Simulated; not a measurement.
# TeF6: the cost of one run

Method: DFT PBE, scalar-relativistic, plane waves, PAW.

1 further run of the same task is left out (it didn't finish).

**1. The structure to begin with**

The structure is orthorhombic, space group Pnma (No. 62). Conventional cell: a = 9.467 Å, b = 8.576 Å, c = 4.978 Å, α = 90.00°, β = 90.00°, γ = 90.00°. Te (site symmetry m) has 6 F at 1.83 to 1.84 Å as nearest neighbours. F (site symmetry 1) has 1 Te at 1.83 Å as nearest neighbours. F (site symmetry m) is surrounded by 1 Te at 1.84 Å. F (site symmetry 1) has 1 Te at 1.84 Å as nearest neighbours.

As a file:

```
CELL_PARAMETERS angstrom
9.46663 0.00000 0.00000
0.00000 8.57634 0.00000
0.00000 0.00000 4.97821
ATOMIC_POSITIONS crystal
Te 0.62740 0.75000 0.59299
Te 0.87260 0.25000 0.09299
Te 0.37260 0.25000 0.40701
Te 0.12740 0.75000 0.90701
F 0.26262 0.40103 0.56323
F 0.23738 0.59897 0.06323
F 0.73738 0.90103 0.43677
F 0.76262 0.09897 0.93677
F 0.01064 0.75000 0.20151
F 0.48936 0.25000 0.70151
F 0.98936 0.25000 0.79849
F 0.51064 0.75000 0.29849
F 0.24337 0.75000 0.61094
F 0.25663 0.25000 0.11094
F 0.75663 0.25000 0.38906
F 0.74337 0.75000 0.88906
F 0.01809 0.90152 0.74992
F 0.48191 0.09848 0.24992
F 0.98191 0.40152 0.25008
F 0.51809 0.59848 0.75008
F 0.98191 0.09848 0.25008
F 0.51809 0.90152 0.75008
F 0.01809 0.59848 0.74992
F 0.48191 0.40152 0.24992
F 0.23738 0.90103 0.06323
F 0.26262 0.09897 0.56323
F 0.76262 0.40103 0.93677
F 0.73738 0.59897 0.43677
```

(A quick probe on a coarse mesh, which set the mesh and smearing, is not shown.)

**3. Coarse relaxation**

The input, input.yaml:

```yaml
crystal:
  lattice:
    - [9.46662783, 0.0, 0.0]
    - [0.0, 8.57633732, 0.0]
    - [0.0, 0.0, 4.97821264]
  atoms:
    - { symbol: Te, position: [0.62739936, 0.75, 0.59299427] }
    - { symbol: Te, position: [0.87260064, 0.25, 0.09299427] }
    - { symbol: Te, position: [0.37260064, 0.25, 0.40700573] }
    - { symbol: Te, position: [0.12739936, 0.75, 0.90700573] }
    - { symbol: F, position: [0.26262399, 0.40103475, 0.56322708] }
    - { symbol: F, position: [0.23737601, 0.59896525, 0.06322708] }
    - { symbol: F, position: [0.73737601, 0.90103475, 0.43677292] }
    - { symbol: F, position: [0.76262399, 0.09896525, 0.93677292] }
    - { symbol: F, position: [0.010644, 0.75, 0.20150572] }
    - { symbol: F, position: [0.489356, 0.25, 0.70150572] }
    - { symbol: F, position: [0.989356, 0.25, 0.79849428] }
    - { symbol: F, position: [0.510644, 0.75, 0.29849428] }
    - { symbol: F, position: [0.24336942, 0.75, 0.61094083] }
    - { symbol: F, position: [0.25663058, 0.25, 0.11094083] }
    - { symbol: F, position: [0.75663058, 0.25, 0.38905917] }
    - { symbol: F, position: [0.74336942, 0.75, 0.88905917] }
    - { symbol: F, position: [0.01809136, 0.90152247, 0.74991655] }
    - { symbol: F, position: [0.48190864, 0.09847753, 0.24991655] }
    - { symbol: F, position: [0.98190864, 0.40152247, 0.25008345] }
    - { symbol: F, position: [0.51809136, 0.59847753, 0.75008345] }
    - { symbol: F, position: [0.98190864, 0.09847753, 0.25008345] }
    - { symbol: F, position: [0.51809136, 0.90152247, 0.75008345] }
    - { symbol: F, position: [0.01809136, 0.59847753, 0.74991655] }
    - { symbol: F, position: [0.48190864, 0.40152247, 0.24991655] }
    - { symbol: F, position: [0.23737601, 0.90103475, 0.06322708] }
    - { symbol: F, position: [0.26262399, 0.09896525, 0.56322708] }
    - { symbol: F, position: [0.76262399, 0.40103475, 0.93677292] }
    - { symbol: F, position: [0.73737601, 0.59896525, 0.43677292] }
basis:
  ecutwfc: 420
kpoints:
  mp_grid: { grid: [2, 2, 4] }
hamiltonian:
  xc: pbe
scf:
  occupations: { method: gaussian, width: 0.1 }
  lower_state_search: "off"
output:
  forces: true
  stress: true
  eigenvalues: true
relax:
  adjacent_minimum: "off"
  f_tol: 0.04
  max_steps: 70
  cell: { stress_tol: 0.4 }
```

The run is started by

```bash
dft run input.yaml --threads 4 --pin off --max-ram 10240MiB --backend cpu --events-out ev --progress --plain --runs-dir out
```

**Question.** How long does this run take on 4 threads of Arm Neoverse V2, shared host, and how much memory does it need?

About 3.6 min, with a peak of 2 GiB.
